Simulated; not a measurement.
# RbIr2: one candidate of a structure search

Aim: relax a trial structure of RbIr2 and see where it ends.

Computed with an electronic-structure code (DFT PBE, scalar-relativistic, plane waves, PAW, unless a step's input says otherwise).

2 further runs of the same task are left out: 1 that didn't finish, 1 set aside as unsound or not needed.

## (1) Starting point

Symmetry: P6/mmm, No. 191, hexagonal system. Conventional cell: a = 3.431 Å, b = 3.431 Å, c = 6.959 Å, α = 90.00°, β = 90.00°, γ = 120.00°. Around Rb (site symmetry 6/mmm) lie 2 Ir at 2.47 Å. Around Ir (site symmetry 6mm) lie 1 Ir at 2.03 Å.

As a file:

```xyz
3
Lattice="3.4306 0.0000 0.0000 -1.7153 2.9710 0.0000 0.0000 0.0000 6.9594" Properties=species:S:1:pos:R:3 pbc="T T T"
Rb    0.0000    0.0000    0.0000
Ir    0.0000    0.0000    4.4943
Ir    0.0000    0.0000    2.4651
```

The cell is invented: random cell by space group and Wyckoff sites (P6/mmm, No. 191). The dimensions are guesses.

## (2) The guess as it stands, on a coarse mesh

The input, input.yaml:

```yaml
crystal:
  lattice:
    - [3.43055839, 0.0, 0.0]
    - [-1.7152792, 2.97095072, 0.0]
    - [0.0, 0.0, 6.95940851]
  atoms:
    - { symbol: Rb, position: [0.0, 0.0, 0.0] }
    - { symbol: Ir, position: [0.0, 0.0, 0.6457939] }
    - { symbol: Ir, position: [0.0, 0.0, 0.3542061] }
basis:
  ecutwfc: 420
kpoints:
  mp_grid: { grid: [6, 6, 4] }
hamiltonian:
  xc: pbe
scf:
  occupations: { method: gaussian, width: 0.1 }
  lower_state_search: "off"
output:
  forces: true
  stress: true
  eigenvalues: true
```

The run is started by

```console
> dft run input.yaml --threads 1 --pin off --max-ram 2048MiB --backend cpu --events-out ev --progress --plain --runs-dir out
```

What it wrote, shortened:

```text
Warning: RAYON_NUM_THREADS=1 ignored (pool sized by the plan → 1); use --threads N
[...]
Pseudopotentials: kind: paw
Pseudopotential: Rb, paw, valence charge 9, recommended cutoff 420 eV (normal), Rb.paw
Pseudopotential: Ir, paw, valence charge 17, recommended cutoff 420 eV (normal), Ir.paw
Functional definition: PBE
[...]
Crystal: 3 atoms, lattice volume = 70.930 Å³
Basis set: ecut = 420 eV, 1355 PW (Γ), exchange–correlation on 48×48×96 points (8 copies of the dense FFT grid, shifted against one another)
Bands: 26, of which v1, the nominal top of the filled ones, is band 22 counted from 1 (21 counted from 0)
Symmetry: 24 space group operations
Space group: P6/mmm (ITA 191), of the structure as read, at distance tolerance 4.1e-5 Å
k-points: 21 of 144
[...]
SCF iter   1: F=—  HF=-27129.196887 eV  |F-HF|=—  |Δ(HF+E_count)|=         —  Δρ=1.77e-2  dr2=4.43e-1  ethr=1.77e-3  ⟨swp⟩=6.0  Hψ=2497  notcnv=0
[...]
SCF iter   8: F=-27129.112252 eV  HF=-27129.112252 eV  |F-HF|=1.15e-8  |Δ(HF+E_count)|=   1.12e-8  Δρ=4.05e-6  dr2=2.38e-8  ethr=2.33e-10  ⟨swp⟩=5.2  Hψ=2175  notcnv=0
[...]
SCF converged after 8 iterations
Free energy (F): -27129.112252 eV
[...]
E sigma→0 (E₀):  -27129.095770 eV
Entropy (-TS):   -0.032965 eV (-10.988 meV/atom)
Fermi energy:    13.151314 eV
[...]
--- Forces (eV/Å), atoms counted from 1 ---
  atom   1  Rb     0.00000000     0.00000000     0.00000000
  atom   2  Ir     0.00000000     0.00000000     8.95134451
  atom   3  Ir     0.00000000     0.00000000    -8.95134451
[...]
--- Stress (GPa, compression-positive) ---
      -10.879855      -0.000000       0.000000
       -0.000000     -10.879855       0.000000
        0.000000       0.000000      77.282539
  P = ⅓ Tr σ = 18.5076 GPa (185.076 kbar)
--- Band table (eV; the first three rows and the last of 21) ---
  k-point 0: bands = ["-79.1525", "-78.7711", "-38.2071", "-35.6733", "-35.6733", "-35.4692", "-35.3071", "-35.3071", "-15.9908", "-0.9366", "0.9182", "0.9182", "6.6761", "7.1941", "8.7186", "8.7186", "9.9200", "10.6492", "10.6492", "12.0461", "12.0461", "13.0587", "13.0587", "13.1121", [...]
[...]
```

Wall time 2.2 s (1 thread of Arm Neoverse V1, shared host); peak memory 0.32 GiB.

The probe gives pressure 18.5 GPa, largest force 8.95 eV/Å, gap on this mesh none (metal). A guess like this is first relaxed loosely on the coarse mesh.

## (3) Rough relaxation on the coarse mesh

Edit input.yaml of step 2 so:

```diff
@@ -22 +22,6 @@
   eigenvalues: true
+relax:
+  adjacent_minimum: "off"
+  f_tol: 0.04
+  max_steps: 70
+  cell: { stress_tol: 0.4 }
```

The run is started by

```console
> dft run input.yaml --threads 1 --pin off --max-ram 2048MiB --backend cpu --events-out ev --progress --plain --runs-dir out
```

What it wrote:

```text
Warning: RAYON_NUM_THREADS=1 ignored (pool sized by the plan → 1); use --threads N
Engine: dft, aarch64-unknown-linux-gnu
[... 4 set-up lines as earlier in the session ...]
  parameter kappa = 0.804
  parameter beta = 0.06672455060314922
  exchange = pbe_x(kappa = kappa, mu = beta*pi^2/3)
  correlation = pbe_c(beta = beta)
Crystal: 3 atoms, lattice volume = 70.930 Å³
Basis set: ecut = 420 eV, 1355 PW (Γ), exchange–correlation on 48×48×96 points (8 copies of the dense FFT grid, shifted against one another)
Bands: 26, of which v1, the nominal top of the filled ones, is band 22 counted from 1 (21 counted from 0)
[... 2 set-up lines as earlier in the session ...]
k-points: 21 of 144
Non-local potential: Rb, projectors of the file, l = 0: 3, l = 1: 2, l = 2: 2
Non-local potential: Ir, projectors of the file, l = 0: 3, l = 1: 2, l = 2: 2, l = 3: 1
PAW form: soft (Blöchl's): semilocal exchange-correlation on the pseudo side does not see the compensation charge
PAW one-centre angular grid: Rb, 110 points (default); XC on 64 Gauss nodes
PAW one-centre angular grid: Ir, 590 points (default); XC on 64 Gauss nodes
Initial density: superposition of atomic densities (neutral atoms: chi_scale 0, normalization atom), corrected by the library's trained network
Initial wavefunctions: pseudopotential atomic-orbital guess
Functional: x = pbe(κ = 0.804, μ = 0.2195149727645171), c = pbe(β = 0.06672455060314922)
SCF iter   1: F=—  HF=-27129.196906 eV  |F-HF|=—  |Δ(HF+E_count)|=         —  Δρ=1.77e-2  dr2=4.43e-1  ethr=1.77e-3  ⟨swp⟩=6.0  Hψ=2490  notcnv=0
preconditioner: auto → Kerker (q_TF=auto, 2.510 Å⁻¹)  [metal: Δε(μ)=0.038 eV  Ē_g=7.260 eV  σ=0.100 eV  W_gap=0.21  n_scr=22 (ndim 8)  ℏωp=22.0 eV  f_vac=0.000  D(μ)=8.73/eV (n_scr^D=136)]
SCF iter   2: F=—  HF=-27129.134144 eV  |F-HF|=—  |Δ(HF+E_count)|=   6.28e-2  Δρ=8.81e-3  dr2=1.25e-1  ethr=1.03e-3  ⟨swp⟩=1.7  Hψ=737  notcnv=0
SCF iter   3: F=—  HF=-27129.112025 eV  |F-HF|=—  |Δ(HF+E_count)|=   2.21e-2  Δρ=1.52e-3  dr2=3.44e-3  ethr=2.92e-4  ⟨swp⟩=2.0  Hψ=821  notcnv=0
SCF iter   4: F=—  HF=-27129.112122 eV  |F-HF|=—  |Δ(HF+E_count)|=   9.63e-5  Δρ=6.80e-4  dr2=4.58e-4  ethr=7.99e-6  ⟨swp⟩=2.1  Hψ=658  notcnv=0
SCF iter   5: F=—  HF=-27129.112225 eV  |F-HF|=—  |Δ(HF+E_count)|=   1.04e-4  Δρ=1.56e-4  dr2=1.54e-5  ethr=1.07e-6  ⟨swp⟩=2.0  Hψ=745  notcnv=0
SCF iter   6: F=—  HF=-27129.112251 eV  |F-HF|=—  |Δ(HF+E_count)|=   2.61e-5  Δρ=4.52e-5  dr2=2.03e-6  ethr=3.59e-8  ⟨swp⟩=2.0  Hψ=815  notcnv=0
SCF iter   7: F=—  HF=-27129.112252 eV  |F-HF|=—  |Δ(HF+E_count)|=   6.80e-7  Δρ=1.42e-5  dr2=1.85e-7  ethr=4.72e-9  ⟨swp⟩=2.0  Hψ=772  notcnv=0
SCF iter   8: F=-27129.112252 eV  HF=-27129.112252 eV  |F-HF|=1.16e-8  |Δ(HF+E_count)|=   1.12e-8  Δρ=4.05e-6  dr2=2.39e-8  ethr=2.33e-10  ⟨swp⟩=5.2  Hψ=2177  notcnv=0
SCF 1 converged in 8 iterations: F = -27129.112252 eV  dr2 = 2.39e-8
relax step   1: F+E_penalty+E_count = -27129.11225215 eV  Δ(F+E_penalty+E_count) = +0.000e0 eV  max|allowed force component| = 8.951e0 eV/Å  Δτ_max = 0.0000 Å  P = +18.508 GPa  Ω = 70.930 Å³  (8 SCF iters, dr2 threshold 1.00e-7 eV, accepted)
Crystal: 3 atoms, lattice volume = 72.782 Å³
Basis set: ecut = 420 eV, 1441 PW (Γ), exchange–correlation on 48×48×96 points (8 copies of the dense FFT grid, shifted against one another)
Initial density: handed on by an earlier stage of this run
Initial wavefunctions: those handed on with the density
iter 1 solved again at ethr=1.87e-3 eV; its pass at ethr=3.10e-3 eV (dr2=8.04e-1 eV) is discarded
SCF iter   1: F=—  HF=-27131.276094 eV  |F-HF|=—  |Δ(HF+E_count)|=         —  Δρ=3.72e-2  dr2=8.02e-1  ethr=1.87e-3  ⟨swp⟩=1.0  Hψ=3239  notcnv=0
preconditioner: auto → Kerker (q_TF=auto, 2.499 Å⁻¹)  [metal: Δε(μ)=0.043 eV  Ē_g=6.764 eV  σ=0.100 eV  W_gap=0.24  n_scr=22 (ndim 8)  ℏωp=21.8 eV  f_vac=0.003  D(μ)=5.30/eV (n_scr^D=50)]
SCF iter   2: F=—  HF=-27131.125476 eV  |F-HF|=—  |Δ(HF+E_count)|=   1.51e-1  Δρ=1.21e-2  dr2=1.25e-1  ethr=1.86e-3  ⟨swp⟩=1.9  Hψ=598  notcnv=0
SCF iter   3: F=—  HF=-27131.107197 eV  |F-HF|=—  |Δ(HF+E_count)|=   1.83e-2  Δρ=3.12e-3  dr2=8.30e-3  ethr=2.92e-4  ⟨swp⟩=1.8  Hψ=735  notcnv=0
SCF iter   4: F=—  HF=-27131.106192 eV  |F-HF|=—  |Δ(HF+E_count)|=   1.01e-3  Δρ=8.73e-4  dr2=1.82e-3  ethr=1.93e-5  ⟨swp⟩=1.6  Hψ=707  notcnv=0
SCF iter   5: F=—  HF=-27131.105837 eV  |F-HF|=—  |Δ(HF+E_count)|=   3.55e-4  Δρ=8.27e-4  dr2=3.17e-4  ethr=4.23e-6  ⟨swp⟩=2.3  Hψ=740  notcnv=0
SCF iter   6: F=—  HF=-27131.105762 eV  |F-HF|=—  |Δ(HF+E_count)|=   7.48e-5  Δρ=1.32e-4  dr2=3.42e-5  ethr=7.38e-7  ⟨swp⟩=2.0  Hψ=948  notcnv=0
SCF iter   7: F=—  HF=-27131.105750 eV  |F-HF|=—  |Δ(HF+E_count)|=   1.18e-5  Δρ=6.58e-5  dr2=3.82e-6  ethr=7.96e-8  ⟨swp⟩=2.2  Hψ=784  notcnv=0
SCF iter   8: F=-27131.105751 eV  HF=-27131.105751 eV  |F-HF|=2.30e-8  |Δ(HF+E_count)|=   6.38e-7  Δρ=9.20e-6  dr2=9.57e-8  ethr=6.98e-10  ⟨swp⟩=5.4  Hψ=2538  notcnv=0
SCF 2 converged in 8 iterations: F = -27131.105751 eV  dr2 = 9.57e-8
relax step   2: F+E_penalty+E_count = -27131.10575102 eV  Δ(F+E_penalty+E_count) = -1.993e0 eV  max|allowed force component| = 8.837e-1 eV/Å  Δτ_max = 0.1159 Å  P = -3.451 GPa  Ω = 72.782 Å³  energy of the carried Pulay correction = -4.723e-4 eV  (8 SCF iters, dr2 threshold 3.00e-7 eV, accepted)
Crystal: 3 atoms, lattice volume = 67.942 Å³
Basis set: ecut = 420 eV, 1345 PW (Γ), exchange–correlation on 48×48×96 points (8 copies of the dense FFT grid, shifted against one another)
iter 1 solved again at ethr=1.29e-3 eV; its pass at ethr=3.10e-3 eV (dr2=5.55e-1 eV) is discarded
SCF iter   1: F=—  HF=-27132.306385 eV  |F-HF|=—  |Δ(HF+E_count)|=         —  Δρ=1.61e-2  dr2=5.58e-1  ethr=1.29e-3  ⟨swp⟩=1.0  Hψ=3143  notcnv=0
preconditioner: auto → Kerker (q_TF=auto, 2.528 Å⁻¹)  [metal: Δε(μ)=0.057 eV  Ē_g=6.854 eV  σ=0.100 eV  W_gap=0.31  n_scr=24 (ndim 8)  ℏωp=22.5 eV  f_vac=0.000  D(μ)=5.12/eV (n_scr^D=50)]
SCF iter   2: F=—  HF=-27132.255666 eV  |F-HF|=—  |Δ(HF+E_count)|=   5.07e-2  Δρ=7.63e-3  dr2=2.05e-1  ethr=1.29e-3  ⟨swp⟩=1.0  Hψ=546  notcnv=0
SCF iter   3: F=—  HF=-27132.226564 eV  |F-HF|=—  |Δ(HF+E_count)|=   2.91e-2  Δρ=2.31e-3  dr2=3.02e-2  ethr=4.77e-4  ⟨swp⟩=1.6  Hψ=593  notcnv=0
SCF iter   4: F=—  HF=-27132.220169 eV  |F-HF|=—  |Δ(HF+E_count)|=   6.39e-3  Δρ=1.07e-3  dr2=1.47e-3  ethr=7.02e-5  ⟨swp⟩=1.9  Hψ=678  notcnv=0
SCF iter   5: F=—  HF=-27132.219951 eV  |F-HF|=—  |Δ(HF+E_count)|=   2.18e-4  Δρ=3.83e-4  dr2=1.46e-4  ethr=3.41e-6  ⟨swp⟩=2.0  Hψ=821  notcnv=0
SCF iter   6: F=—  HF=-27132.219928 eV  |F-HF|=—  |Δ(HF+E_count)|=   2.33e-5  Δρ=1.33e-4  dr2=1.03e-5  ethr=3.39e-7  ⟨swp⟩=2.2  Hψ=789  notcnv=0
SCF iter   7: F=—  HF=-27132.219930 eV  |F-HF|=—  |Δ(HF+E_count)|=   1.64e-6  Δρ=2.57e-5  dr2=5.82e-7  ethr=2.40e-8  ⟨swp⟩=2.0  Hψ=789  notcnv=0
SCF iter   8: F=-27132.219930 eV  HF=-27132.219930 eV  |F-HF|=3.64e-9  |Δ(HF+E_count)|=   1.56e-7  Δρ=7.19e-6  dr2=3.87e-8  ethr=6.98e-10  ⟨swp⟩=5.8  Hψ=2215  notcnv=0
SCF 3 converged in 8 iterations: F = -27132.219930 eV  dr2 = 3.87e-8
relax step   3: F+E_penalty+E_count = -27132.21992968 eV  Δ(F+E_penalty+E_count) = -1.114e0 eV  max|allowed force component| = 5.160e-1 eV/Å  Δτ_max = 0.0210 Å  P = -6.181 GPa  Ω = 67.942 Å³  energy of the carried Pulay correction = +7.888e-4 eV  (8 SCF iters, dr2 threshold 3.00e-7 eV, accepted)
[... from here on, the SCF cycles and remarks between the steps are left out ...]
relax step   4: F+E_penalty+E_count = -27133.18591103 eV  Δ(F+E_penalty+E_count) = -9.660e-1 eV  max|allowed force component| = 5.304e-1 eV/Å  Δτ_max = 0.0174 Å  P = -5.928 GPa  Ω = 62.711 Å³  energy of the carried Pulay correction = +2.254e-3 eV  (8 SCF iters, dr2 threshold 3.00e-7 eV, accepted)
relax step   5: F+E_penalty+E_count = -27133.81619417 eV  Δ(F+E_penalty+E_count) = -6.303e-1 eV  max|allowed force component| = 1.188e-1 eV/Å  Δτ_max = 0.0254 Å  P = +0.229 GPa  Ω = 57.583 Å³  energy of the carried Pulay correction = +3.808e-3 eV  (9 SCF iters, dr2 threshold 3.00e-7 eV, accepted)
relax step   6: F+E_penalty+E_count = -27133.95609384 eV  Δ(F+E_penalty+E_count) = -1.399e-1 eV  max|allowed force component| = 7.587e-2 eV/Å  Δτ_max = 0.0340 Å  P = -0.807 GPa  Ω = 58.378 Å³  energy of the carried Pulay correction = +3.559e-3 eV  (9 SCF iters, dr2 threshold 3.00e-7 eV, accepted)
relax step   7: F+E_penalty+E_count = -27133.96080312 eV  Δ(F+E_penalty+E_count) = -4.709e-3 eV  max|allowed force component| = 2.596e-2 eV/Å  Δτ_max = 0.0128 Å  P = -0.186 GPa  Ω = 58.319 Å³  energy of the carried Pulay correction = +3.577e-3 eV  (8 SCF iters, dr2 threshold 3.00e-7 eV, accepted)
relax step   8: F+E_penalty+E_count = -27133.96246846 eV  Δ(F+E_penalty+E_count) = -1.665e-3 eV  max|allowed force component| = 1.164e-2 eV/Å  Δτ_max = 0.0053 Å  P = +0.128 GPa  Ω = 58.095 Å³  energy of the carried Pulay correction = +3.647e-3 eV  (6 SCF iters, dr2 threshold 3.00e-7 eV, accepted)
relax step   9: F+E_penalty+E_count = -27133.98805738 eV  Δ(F+E_penalty+E_count) = -2.559e-2 eV  max|allowed force component| = 9.345e-3 eV/Å  Δτ_max = 0.0000 Å  P = +0.930 GPa  Ω = 58.095 Å³  stress off target by 2.55e0 GPa  SCF on the basis re-selected at this cell (its energy is not comparable with the rows above)  (6 SCF iters)
relax step  10: F+E_penalty+E_count = -27133.99385324 eV  Δ(F+E_penalty+E_count) = -5.796e-3 eV  max|allowed force component| = 7.841e-3 eV/Å  Δτ_max = 0.0085 Å  P = +0.235 GPa  Ω = 58.639 Å³  energy of the carried Pulay correction = -1.205e-4 eV  (6 SCF iters, dr2 threshold 3.00e-7 eV, accepted)
relax step  11: F+E_penalty+E_count = -27133.99439790 eV  Δ(F+E_penalty+E_count) = -5.447e-4 eV  max|allowed force component| = 1.272e-2 eV/Å  Δτ_max = 0.0040 Å  P = -0.112 GPa  Ω = 58.915 Å³  energy of the carried Pulay correction = -1.813e-4 eV  (6 SCF iters, dr2 threshold 3.00e-7 eV, accepted)
iter 1 solved again at ethr=4.62e-6 eV; its pass at ethr=3.10e-3 eV (dr2=1.99e-3 eV) is discarded
SCF iter   1: F=—  HF=-27133.994513 eV  |F-HF|=—  |Δ(HF+E_count)|=         —  Δρ=9.82e-5  dr2=2.13e-7  ethr=4.62e-6  ⟨swp⟩=3.0  Hψ=3738  notcnv=0
eigensolver tolerance schedule: the retry pair's looser diagonalisation over-reported the residual by 9309.73 of it (diagonalisation noise at an unbounded share of the residual, at the tolerance the schedule requests for it); recorded, not acted on — ethr = c·dr2/N_el stays at c = 1.0e-1
preconditioner: auto → Kerker (q_TF=auto, 2.589 Å⁻¹)  [metal: Δε(μ)=0.015 eV  Ē_g=7.368 eV  σ=0.100 eV  W_gap=0.08  n_scr=12 (ndim 8)  ℏωp=24.2 eV  f_vac=0.000  D(μ)=7.81/eV (n_scr^D=108)]
SCF iter   2: F=—  HF=-27133.994539 eV  |F-HF|=—  |Δ(HF+E_count)|=   2.60e-5  Δρ=4.98e-5  dr2=6.12e-8  ethr=4.96e-10  ⟨swp⟩=3.1  Hψ=1288  notcnv=0
iter 3 did not close the SCF: its close was put off for the readings that it lacked (scf_convergence_deferred on its scf_iter line)
SCF iter   3: F=-27133.994546 eV  HF=-27133.994546 eV  |F-HF|=1.79e-8  |Δ(HF+E_count)|=   6.65e-6  Δρ=2.98e-6  dr2=8.41e-10  ethr=1.42e-10  ⟨swp⟩=2.2  Hψ=860  notcnv=0
iter 4 did not close the SCF: its close was put off for the readings that it lacked (scf_convergence_deferred on its scf_iter line)
SCF iter   4: F=-27133.994546 eV  HF=-27133.994546 eV  |F-HF|=1.82e-11  |Δ(HF+E_count)|=   1.80e-8  Δρ=5.15e-7  dr2=2.38e-10  ethr=1.96e-12  ⟨swp⟩=2.4  Hψ=914  notcnv=0
iter 5 did not close the SCF: its close was put off for the readings that it lacked (scf_convergence_deferred on its scf_iter line)
SCF iter   5: F=-27133.994546 eV  HF=-27133.994546 eV  |F-HF|=1.46e-11  |Δ(HF+E_count)|=  1.38e-10  Δρ=1.56e-7  dr2=4.53e-11  ethr=1.00e-12  ⟨swp⟩=1.3  Hψ=580  notcnv=0
SCF iter   6: F=-27133.994546 eV  HF=-27133.994546 eV  |F-HF|=3.64e-12  |Δ(HF+E_count)|=  3.64e-12  Δρ=7.00e-8  dr2=1.76e-12  ethr=1.00e-12  ⟨swp⟩=2.0  Hψ=1357  notcnv=0
SCF 12 converged in 6 iterations: F = -27133.994546 eV  dr2 = 1.76e-12
relax step  12: F+E_penalty+E_count = -27133.99454556 eV  Δ(F+E_penalty+E_count) = -1.477e-4 eV  max|allowed force component| = 1.294e-2 eV/Å  Δτ_max = 0.0000 Å  P = -0.116 GPa  Ω = 58.915 Å³  stress off target by 1.20e-1 GPa  SCF on the basis re-selected at this cell (its energy is not comparable with the rows above)  (6 SCF iters)
basis re-selected at this cell: Δ(F+E_penalty+E_count) = -1.477e-4 eV, ΔP = -0.004 GPa vs the last step (what re-selecting the basis moved, of the pressure what is left beyond the Pulay correction that the steps carried, after the strain that the cell walked since its last selection, with what the two solves' SCF thresholds leave and, on support functions, any second-order correction that the steps lacked; it is no measure of the basis error at this ecutwfc). This SCF's stress stands 1.20e-1 GPa from its target on what of the cell is left free (relax.cell.stress_tol is 4.00e-1 GPa) and its largest allowed force component is 1.29e-2 eV/Å (relax.f_tol is 4.00e-2 eV/Å): within both
SCF converged after 6 iterations
Free energy (F): -27133.994546 eV
Harris-Foulkes:  -27133.994546 eV  (|F-HF|=3.64e-12)
Internal energy: -27133.955511 eV  (E = F + TS)
E sigma→0 (E₀):  -27133.975028 eV
Entropy (-TS):   -0.039034 eV (-13.011 meV/atom)
Fermi energy:    16.795704 eV
--- Per-component energies (eV) ---
  E_band       = -433.336599
  E_kinetic    = 1438.561509
  E_local      = -4683.402521  (includes V_loc(G=0)·N_el)
  E_nonlocal   = 320.945294
  E_hartree    = 1863.370451
  E_xc         = -665.036406
  E_vxc        = -735.154510  (∫ρ·V_xc dr)
  E_paw        = -21065.063197  (= ΣΔE_a)
  E_vpaw       = -501.027376  (= ΣTr[D̂ρ^β])
  E_aug_tail   = 0.000131  (compensation charges beyond the density's cutoff)
  E_ewald      = -4343.330772
  E_smearing   = -0.039034  (= −TS)
  E_closure    = 0.000000  (closes the sum)
  Σ components = -27133.994546   (vs F -27133.994546, Δ=0.00e0)
--- Forces (eV/Å), atoms counted from 1 ---
  atom   1  Rb    -0.00000000     0.00000000     0.00000000
  atom   2  Ir     0.00000000     0.00000000    -0.01293720
  atom   3  Ir     0.00000000     0.00000000     0.01293720
  max |Σ_I F_I| component: 3.47e-18 eV/Å
--- Stress (GPa, compression-positive) ---
       -0.119502       0.000000       0.000000
        0.000000      -0.119502       0.000000
        0.000000       0.000000      -0.107596
  P = ⅓ Tr σ = -0.1155 GPa (-1.155 kbar)
--- Band table (eV; the first three rows and the last of 21) ---
  k-point 0: bands = ["-75.2926", "-75.2530", "-32.4894", "-31.9519", "-31.9383", "-31.9383", "-31.8875", "-31.8875", "-14.2583", "1.9050", "5.3406", "5.3406", "8.6928", "10.6163", "11.8829", "14.2743", "14.2743", "14.6900", "14.6900", "15.4783", "15.5481", "15.5481", "15.9867", "17.2743", "17.2743", "18.4989"]
  k-point 1: bands = ["-75.2926", "-75.2530", "-32.4894", "-31.9519", "-31.9383", "-31.9383", "-31.8875", "-31.8875", "-14.2582", "1.8951", "5.3406", "5.3406", "8.8086", "10.5034", "12.0153", "14.2747", "14.2747", "14.5754", "14.6895", "14.6895", "15.5408", "15.5408", "16.8892", "17.2867", "17.2867", "18.4483"]
  k-point 2: bands = ["-75.2926", "-75.2530", "-32.4893", "-31.9520", "-31.9383", "-31.9383", "-31.8875", "-31.8875", "-14.2581", "1.8853", "5.3407", "5.3407", "8.9405", "10.3797", "12.1743", "14.0520", "14.2751", "14.2751", "14.6890", "14.6890", "15.5335", "15.5335", "17.2989", "17.2989", "17.4345", "18.3424"]
  k-point 20: bands = ["-75.2662", "-75.2271", "-32.4295", "-32.2034", "-32.2034", "-32.1447", "-32.1447", "-31.9048", "-12.5304", "0.9398", "0.9398", "3.5801", "12.5721", "12.5721", "13.0738", "13.7624", "13.7624", "14.1850", "14.1850", "15.6422", "15.6422", "16.6727", "19.2237", "19.2237", "21.1531", "21.2796"]
--- Relaxed structure (10 steps of the walk, 10 accepted, 2 SCFs on fresh bases) ---
  F+E_penalty+E_count = -27133.99454556 eV   max|allowed force component| = 1.294e-2 eV/Å   (the final SCF, on the basis selected at the relaxed cell)
  cell:  # Å, volume = 58.9154 Å³
    - [2.835234011708975, 2.385796941504977e-9, 0.0]
    - [-1.4176170079206483, 2.4553846786207405, 0.0]
    - [0.0, 0.0, 8.462928675776721]
  atoms:
    - { symbol: Rb, position: [8.424952000394376e-36, 4.42766853942911e-36, 1.6617537476872029e-19] }
    - { symbol: Ir, position: [-1.3631003899799234e-35, -2.0450181796875035e-36, 0.6455259278254629] }
    - { symbol: Ir, position: [5.2060518994048636e-36, -2.3826503597416e-36, 0.35447407217453714] }
```

It took 27 s on 1 thread of Arm Neoverse V1, shared host; peak memory 0.34 GiB.

Relaxation path:

| step | E - E(step 1) (eV/cell) | largest force component (eV/Å) | pressure (GPa) | volume (Å³) |
| --- | --- | --- | --- | --- |
| 1 | 0.0000 | 8.9513 | 18.51 | 70.93 |
| 2 | -1.9935 | 0.8837 | -3.45 | 72.78 |
| 3 | -3.1077 | 0.5160 | -6.18 | 67.94 |
| 4 | -4.0737 | 0.5304 | -5.93 | 62.71 |
| 5 | -4.7039 | 0.1188 | 0.23 | 57.58 |
| 6 | -4.8438 | 0.0759 | -0.81 | 58.38 |
| 7 | -4.8486 | 0.0260 | -0.19 | 58.32 |
| 8 | -4.8502 | 0.0116 | 0.13 | 58.09 |
| 9 | -4.8758 | 0.0093 | 0.93 | 58.09 |
| 10 | -4.8816 | 0.0078 | 0.23 | 58.64 |
| 11 | -4.8821 | 0.0127 | -0.11 | 58.92 |
| 12 | -4.8823 | 0.0129 | -0.12 | 58.92 |

Step 1 is the start. Steps 9, 12 each repeat the geometry before them on a plane-wave basis chosen anew, so the energy can jump there without any move.

|  | before | after | change |
| --- | --- | --- | --- |
| a (Å) | 3.431 | 2.835 | -17.4 % |
| b (Å) | 3.431 | 2.835 | -17.4 % |
| c (Å) | 6.959 | 8.463 | +21.6 % |
| volume (Å³/atom) | 23.64 | 19.64 | -16.9 % |
| shortest distance (Å) | 2.029 | 2.463 | +21.4 % |
| space group (0.01 Å) | P6/mmm | P6/mmm | same |

Forces and stress were held to the start's 24 operations: a distortion of lower symmetry was not tested.

(Continued in part 2 of 2.)
